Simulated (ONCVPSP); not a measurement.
**An ONCV potential for Sb, from input to tests**

Do these settings give a usable potential? It is generated, then checked for transferability, scattering, ghosts and hardness.

Method: ONCVPSP 4.0.1, PBE, scalar-relativistic.

## 1. Starting point

Typed settings, in words:

```json
{
 "element": "antimony (Sb, Z = 51)",
 "type": "optimised norm-conserving Vanderbilt (ONCV)",
 "frozen core": "[Kr] 4d10",
 "valence charge": "5",
 "reference configuration": "5s2 5p2.75 (charge +0.25)",
 "partial waves": "5s: rc 1.65 bohr, ncon 4, nbas 7, qcut 3.6 1/bohr, 3 projectors, debl 2.9 Ha; 5p: rc 2.30 bohr, ncon 4, nbas 9, qcut 4.1 1/bohr, 2 projectors, debl 0.9 Ha",
 "local potential": "polynomial inside 1.50 bohr (lpopt 2, dvloc0 0 Ha)",
 "core correction": "not asked for"
}
```

An earlier all-electron run gives the scale for the radii.

All-electron outer shells of the reference configuration (PBE, scalar-relativistic, ld1.x):

| shell | level (eV) | outermost node (bohr) | outermost maximum (bohr) |
| --- | --- | --- | --- |
| 4p | -103.77 | 0.39 | 0.76 |
| 4d | -35.48 | 0.38 | 0.84 |
| 5s | -14.67 | 0.95 | 1.90 |
| 5p | -6.51 | 1.04 | 2.32 |

## 2. The generation run

The input, Sb.dat:

```
# ATOM AND REFERENCE CONFIGURATION
# atsym  z   nc   nv     iexc    psfile
  Sb 51.00    9    2        4      upf
#
#   n    l    f
    1    0    2.00
    2    0    2.00
    2    1    6.00
    3    0    2.00
    3    1    6.00
    3    2   10.00
    4    0    2.00
    4    1    6.00
    4    2   10.00
    5    0    2.00
    5    1    2.75
#
# PSEUDOPOTENTIAL AND OPTIMIZATION
# lmax
    1
#
#   l,   rc,      ep,       ncon, nbas, qcut
    0    1.65    0.00    4    7    3.60
    1    2.30    0.00    4    9    4.10
#
# LOCAL POTENTIAL
# lloc, lpopt,  rc(5),   dvloc0
    4    2    1.50    0.00
#
# VANDERBILT-KLEINMAN-BYLANDER PROJECTORs
# l, nproj, debl
    0    3    2.90
    1    2    0.90
#
# MODEL CORE CHARGE
# icmod, fcfact, rcfact
    0    0.00    0.00
#
# LOG DERIVATIVE ANALYSIS
# epsh1, epsh2, depsh
   -2.00    5.00    0.02
#
# OUTPUT GRID
# rlmax, drl
    6.00    0.01
#
# TEST CONFIGURATIONS
# ncnf
    4
# nvcnf
#   n    l    f
    2
    5    0    2.00
    5    1    3.00
#
    2
    5    0    2.00
    5    1    2.00
#
    2
    5    0    2.00
    5    1    1.00
#
    2
    5    0    1.00
    5    1    3.00
#
```

On the command line:

```bash
$ oncvpsp.x < Sb.dat > Sb.out
```

What the program wrote to Sb.out (without the consistency checks and plot data):

```text
ONCVPSP  (Optimized Norm-Conservinng Vanderbilt PSeudopotential)
scalar-relativistic version 4.0.1

#   n    l    f        energy (Ha)
    1    0    2.00    -1.1137909E+03
    2    0    2.00    -1.6954774E+02
    2    1    6.00    -1.5221493E+02
    3    0    2.00    -3.3298986E+01
    3    1    6.00    -2.7649448E+01
    3    2   10.00    -1.9030649E+01
    4    0    2.00    -5.5422434E+00
    4    1    6.00    -3.8132843E+00
    4    2   10.00    -1.3039249E+00
    5    0    2.00    -5.3909718E-01
    5    1    2.75    -2.3934874E-01

Reference configufation results
  iterations    26
  all-electron total energy (Ha)   -6.48139879D+03

Begin loop to  construct optimized pseudo wave functions
and semi-local pseudopoentials for all angular momenta

   Wellstate for l =  0  n =  7
     eigenvalue =   2.3609
     asymptotic potential =   2.8609
     half-point radius =  3.5820

   Wellstate for l =  0  n =  8
     eigenvalue =   5.2609
     asymptotic potential =   5.7609
     half-point radius =  3.3212

Calculating optimized projector #   1

 for l=   0

    Fraction of norm inside rc  0.231354
    Optimizing pswf for qcut=   3.60 a_B^-1,  ecut=   6.47 Ha
    Residual kinetic energy error=  2.30D-03 Ha

    Energy error per electron        Cutoff
         Ha          eV             Ha
         0.01000     0.27211        4.71
         0.00100     0.02721       21.10
         0.00010     0.00272       44.29
         0.00001     0.00027       64.57

Calculating optimized projector #   2

 for l=   0

    Fraction of norm inside rc  0.094507
    Optimizing pswf for qcut=   3.60 a_B^-1,  ecut=   6.47 Ha
    Residual kinetic energy error=  4.39D-02 Ha

    Energy error per electron        Cutoff
         Ha          eV             Ha
         0.01000     0.27211       27.29
         0.00100     0.02721       58.81
         0.00010     0.00272       68.54
         0.00001     0.00027       93.13

Calculating optimized projector #   3

 for l=   0

    Fraction of norm inside rc  0.063423
    Optimizing pswf for qcut=   3.60 a_B^-1,  ecut=   6.47 Ha
    Residual kinetic energy error=  2.75D-01 Ha

    Energy error per electron        Cutoff
         Ha          eV             Ha
         0.01000     0.27211       19.88
         0.00100     0.02721       75.75
         0.00010     0.00272       90.77
         0.00001     0.00027      124.69

   Wellstate for l =  1  n =  6
     eigenvalue =   0.6607
     asymptotic potential =   1.1607
     half-point radius =  4.3339

Calculating optimized projector #   1

 for l=   1

    Fraction of norm inside rc  0.346447
    Optimizing pswf for qcut=   4.09 a_B^-1,  ecut=   8.38 Ha
    Residual kinetic energy error=  6.98D-05 Ha

    Energy error per electron        Cutoff
         Ha          eV             Ha
         0.01000     0.27211        1.89
         0.00100     0.02721        6.14
         0.00010     0.00272        8.03
         0.00001     0.00027       30.43

Calculating optimized projector #   2

 for l=   1

    Fraction of norm inside rc  0.231514
    Optimizing pswf for qcut=   4.09 a_B^-1,  ecut=   8.38 Ha
    Residual kinetic energy error=  2.16D-04 Ha

    Energy error per electron        Cutoff
         Ha          eV             Ha
         0.01000     0.27211        4.52
         0.00100     0.02721        6.93
         0.00010     0.00272       10.46
         0.00001     0.00027       46.11

Construct Vanderbilt / Kleinmman-Bylander projectors

B matrix Hermiticity error, ll=   0
   1   2   -2.1388E-04
   1   3    4.1182E-04
   2   3    1.7861E-04

  Orthonormal projector coefficients -3.1776E+01  9.8798E+00  2.0579E+00

B matrix Hermiticity error, ll=   1
   1   2    5.2476E-05

  Orthonormal projector coefficients  3.4358E+00  4.0386E-01

Pseudoatom total energy   -5.339883

Diagnostic tests using Vanderbilt-Kleinman-Bylander pseudopotentials
  1 or more projectors used as specified by nproj input data

   l    rcore       rmatch      e in        delta e   norm test  slope test

   0   1.6540058   1.7042250  -0.5390972  -0.0000001   1.0000476   1.0000311
   0   1.6540058   1.7042250   2.3609028   0.0000102   1.0003332   1.0003332
   0   1.6540058   1.7042250   5.2609028   0.0000505   1.0004380   1.0004380

   1   2.3121923   2.3823955  -0.2393487  -0.0000003   1.0000267   1.0000666
   1   2.3121923   2.3823955   0.6606513   0.0000010   1.0001422   1.0001422

 Testing for bound ghosts
   n   l    E NL Schr. Eq   E Basis Diag.   E Cutoff

       0                       -5.106553     94.94  WARNING - GHOST(-)
   1   0       -0.539097       -0.530387     94.94

   2   1       -0.239349       -0.235804     73.61

 Testing for highly-localized positive-energy ghosts
       l    <radius>/rc     E Basis Diag.   E Cutoff

       0        0.425220       13.637943     94.94  WARNING - GHOST(+)

       0        0.456153       36.206126     94.94  WARNING - GHOST(+)

Test configuration 0

   n   l     f        eae           eps        diff
   1   0  2.0000-1113.79086523
   2   0  2.0000 -169.54773816
   2   1  6.0000 -152.21493086
   3   0  2.0000  -33.29898569
   3   1  6.0000  -27.64944823
   3   2 10.0000  -19.03064878
   4   0  2.0000   -5.54224343
   4   1  6.0000   -3.81328435
   4   2 10.0000   -1.30392490
   5   0  2.0000   -0.53909718   -0.53909732   -1.40D-07
   5   1  2.7500   -0.23934874   -0.23934901   -2.68D-07

    Total energies and differences
      AE_ref= -6.48139879D+03  AE_tst= -6.48139879D+03  dif=  0.00D+00
      PS_ref= -5.33988266D+00  PS_tst= -5.33988266D+00  dif=  7.11D-15
      PSP excitation error= -7.11D-15

Test configuration 1

   n   l     f        eae           eps        diff
   1   0  2.0000-1113.71769235
   2   0  2.0000 -169.47480926
   2   1  6.0000 -152.14197159
   3   0  2.0000  -33.22614957
   3   1  6.0000  -27.57660970
   3   2 10.0000  -18.95781436
   4   0  2.0000   -5.46955942
   4   1  6.0000   -3.74060781
   4   2 10.0000   -1.23138386
   5   0  2.0000   -0.47152657   -0.47145465    7.19D-05
   5   1  3.0000   -0.17742736   -0.17739235    3.50D-05

    Total energies and differences
      AE_ref= -6.48139879D+03  AE_tst= -6.48145081D+03  dif= -5.20D-02
      PS_ref= -5.33988266D+00  PS_tst= -5.39191315D+00  dif= -5.20D-02
      PSP excitation error=  7.73D-06

Test configuration 2

   n   l     f        eae           eps        diff
   1   0  2.0000-1114.03413789
   2   0  2.0000 -169.78975401
   2   1  6.0000 -152.45709383
   3   0  2.0000  -33.54052377
   3   1  6.0000  -27.89099726
   3   2 10.0000  -19.27218047
   4   0  2.0000   -5.78291286
   4   1  6.0000   -4.05387737
   4   2 10.0000   -1.54373569
   5   0  2.0000   -0.75847059   -0.75886995   -3.99D-04
   5   1  2.0000   -0.44074538   -0.44100190   -2.57D-04

    Total energies and differences
      AE_ref= -6.48139879D+03  AE_tst= -6.48114516D+03  dif=  2.54D-01
      PS_ref= -5.33988266D+00  PS_tst= -5.08610488D+00  dif=  2.54D-01
      PSP excitation error= -1.47D-04

Test configuration 3

   n   l     f        eae           eps        diff
   1   0  2.0000-1114.40503870
   2   0  2.0000 -170.15759820
   2   1  6.0000 -152.82527887
   3   0  2.0000  -33.90719696
   3   1  6.0000  -28.25769439
   3   2 10.0000  -19.63884373
   4   0  2.0000   -6.14729266
   4   1  6.0000   -4.41798677
   4   2 10.0000   -1.90576267
   5   0  2.0000   -1.08105357   -1.08200611   -9.53D-04
   5   1  1.0000   -0.73798249   -0.73845563   -4.73D-04

    Total energies and differences
      AE_ref= -6.48139879D+03  AE_tst= -6.48055833D+03  dif=  8.40D-01
      PS_ref= -5.33988266D+00  PS_tst= -4.49869685D+00  dif=  8.41D-01
      PSP excitation error= -7.26D-04

Test configuration 4

   n   l     f        eae           eps        diff
   1   0  2.0000-1114.08925830
   2   0  2.0000 -169.84383960
   2   1  6.0000 -152.51103313
   3   0  2.0000  -33.59535762
   3   1  6.0000  -27.94579872
   3   2 10.0000  -19.32691087
   4   0  2.0000   -5.83745280
   4   1  6.0000   -4.10806936
   4   2 10.0000   -1.59557680
   5   0  1.0000   -0.78879835   -0.78820145    5.97D-04
   5   1  3.0000   -0.46471919   -0.46496281   -2.44D-04

    Total energies and differences
      AE_ref= -6.48139879D+03  AE_tst= -6.48082424D+03  dif=  5.75D-01
      PS_ref= -5.33988266D+00  PS_tst= -4.76549220D+00  dif=  5.74D-01
      PSP excitation error=  1.56D-04
```

It took 2.5 s on 1 thread, shared host.

Partial waves on a coarse radial grid (AE all-electron, PS pseudo):

| r (bohr) | 5s AE | 5s PS | 5p AE | 5p PS |
| --- | --- | --- | --- | --- |
| 0.115 | -0.0989 | 0.0082 | -0.0290 | 0.0020 |
| 0.230 | 0.2421 | 0.0178 | 0.1840 | 0.0083 |
| 0.345 | 0.0896 | 0.0324 | 0.0692 | 0.0196 |
| 0.460 | -0.2057 | 0.0574 | -0.1358 | 0.0365 |
| 0.575 | -0.3661 | 0.0974 | -0.2655 | 0.0597 |
| 0.690 | -0.3556 | 0.1524 | -0.2897 | 0.0894 |
| 0.805 | -0.2279 | 0.2181 | -0.2327 | 0.1259 |
| 0.920 | -0.0461 | 0.2889 | -0.1291 | 0.1694 |
| 1.035 | 0.1450 | 0.3617 | -0.0063 | 0.2193 |
| 1.150 | 0.3197 | 0.4369 | 0.1178 | 0.2741 |
| 1.265 | 0.4661 | 0.5154 | 0.2330 | 0.3317 |
| 1.380 | 0.5807 | 0.5946 | 0.3345 | 0.3896 |
| 1.495 | 0.6648 | 0.6665 | 0.4204 | 0.4460 |
| 1.610 | 0.7216 | 0.7215 | 0.4906 | 0.4990 |
| 1.725 | 0.7552 | 0.7552 | 0.5464 | 0.5467 |
| 1.840 | 0.7698 | 0.7698 | 0.5889 | 0.5872 |
| 1.955 | 0.7692 | 0.7691 | 0.6197 | 0.6185 |
| 2.070 | 0.7566 | 0.7566 | 0.6403 | 0.6399 |
| 2.185 | 0.7350 | 0.7350 | 0.6521 | 0.6521 |
| 2.300 | 0.7067 | 0.7067 | 0.6565 | 0.6565 |
| 2.415 | 0.6737 | 0.6737 | 0.6546 | 0.6546 |
| 2.530 | 0.6376 | 0.6376 | 0.6475 | 0.6475 |
| 2.645 | 0.5998 | 0.5998 | 0.6362 | 0.6362 |
| 2.760 | 0.5612 | 0.5612 | 0.6214 | 0.6214 |
| 2.875 | 0.5227 | 0.5226 | 0.6040 | 0.6040 |
| 2.990 | 0.4848 | 0.4848 | 0.5845 | 0.5845 |

## 3. Transferability, from the output's test configurations

Energies count from the reference configuration 5s2 5p2.75; the error is all-electron less pseudo.

| valence configuration | charge | ΔE all-electron (eV) | error AE − PS (meV) |
| --- | --- | --- | --- |
| 5s2 5p3 | 0 | -1.416 | +0.2 |
| 5s2 5p2 | +1 | 6.902 | -4.0 |
| 5s2 5p1 | +2 | 22.870 | -20 |
| 5s1 5p3 | +1 | 15.634 | +4.2 |

## 4. Scattering by logarithmic derivatives

Taken from the files of the generation run. The phase is arctan(r·R′/R) of the radial function R, unwrapped, with energies in Ha. A pole is an energy at which the radial function vanishes at the test radius. The pseudo phase is shifted by a multiple of π to meet the all-electron one at the reference energy. Levels narrower than the energy grid can be missing from the poles. The last column is the largest difference on the grid between −0.5 and +0.5 Ha.

| channel | radius (bohr) | reference (Ha) | poles AE | poles PS | window around the reference with phases within 0.05 rad (Ha) | largest difference near zero (rad) |
| --- | --- | --- | --- | --- | --- | --- |
| s | 1.67 | -0.54 | 3.66 | 3.66 | the whole range | 0.000 |
| p | 2.34 | -0.24 | 1.19 | 1.18, 3.97 | below 2.5 | 0.000 |

Phases (rad) along the scan:

| E (Ha) | s AE | s PS | p AE | p PS |
| --- | --- | --- | --- | --- |
| -1.98 | 0.947 | 0.948 | 1.232 | 1.230 |
| -1.62 | 0.787 | 0.787 | 1.159 | 1.157 |
| -1.26 | 0.531 | 0.531 | 1.028 | 1.027 |
| -0.90 | 0.134 | 0.134 | 0.740 | 0.739 |
| -0.54 | -0.351 | -0.351 | -0.018 | -0.019 |
| -0.18 | -0.749 | -0.749 | -0.904 | -0.904 |
| 0.18 | -1.004 | -1.004 | -1.266 | -1.266 |
| 0.54 | -1.165 | -1.164 | -1.425 | -1.425 |
| 0.90 | -1.270 | -1.270 | -1.517 | -1.517 |
| 1.26 | -1.345 | -1.345 | -1.583 | -1.584 |
| 1.62 | -1.400 | -1.400 | -1.642 | -1.644 |
| 1.98 | -1.443 | -1.443 | -1.704 | -1.711 |
| 2.34 | -1.478 | -1.478 | -1.785 | -1.811 |
| 2.70 | -1.508 | -1.508 | -1.922 | -2.050 |
| 3.06 | -1.533 | -1.533 | -2.250 | -3.357 |
| 3.42 | -1.556 | -1.556 | -3.266 | -4.422 |
| 3.78 | -1.578 | -1.578 | -4.125 | -4.643 |
| 4.14 | -1.598 | -1.598 | -4.390 | -4.774 |
| 4.50 | -1.618 | -1.618 | -4.504 | -4.950 |
| 4.86 | -1.639 | -1.639 | -4.569 | -5.549 |

## 5. Plane-wave cutoff and ghosts

Read off the output, the cutoffs (Ha) at which the residual kinetic energy of the hardest occupied pseudo-wave falls to 1 and 0.1 mHa per electron: 21 Ha and 44 Ha.

The program's own ghost test: GHOST(-) flagged for s at -139.0 eV; GHOST(+) flagged for s at 371.1 eV, s at 985.2 eV.

Cutoff (Ha) at which the first wave of each channel reaches a given error (Ha per electron):

| error | s | p |
| --- | --- | --- |
| 1.0e-02 | 4.7 | 1.9 |
| 3.2e-03 | 5.9 | 4.7 |
| 1.0e-03 | 21.1 | 6.1 |
| 3.2e-04 | 39.1 | 7.1 |
| 1.0e-04 | 44.3 | 8.0 |
| 3.2e-05 | 49.1 | 12.3 |
| 1.0e-05 | 64.6 | 30.4 |

## 6. Results

| quantity | value |
| --- | --- |
| cutoffs for 1 and 0.1 mHa per electron, occupied waves | 21 Ha and 44 Ha |
| bound ghosts | s at -138.96 eV |
| GHOST(+) flags | s at 371 eV, s at 985 eV |
| largest test error (AE − PS) | -20 meV, for 5s2 5p1 |
| largest phase difference near zero energy, channels read | 0.000 rad |

A bound ghost (s) makes it unfit for use: electrons can fall into a state that the atom doesn't have. The worst unpolarised test, 5s2 5p1, is off by 20 meV on 22.9 eV; by total energies transferability rates as good. Atomic tests can pass in spite of a ghost, since they solve only for the levels asked. By its cutoff, 21 Ha for the looser tolerance, it is of middling hardness. At the looser tolerance the 5s wave is the slowest; 5p needs 6 Ha. Near zero energy the phases of the channels with partial waves agree within 0.001 rad. The program also flags highly localised states, GHOST(+) (s). All of this concerns the isolated atom, not yet a solid.
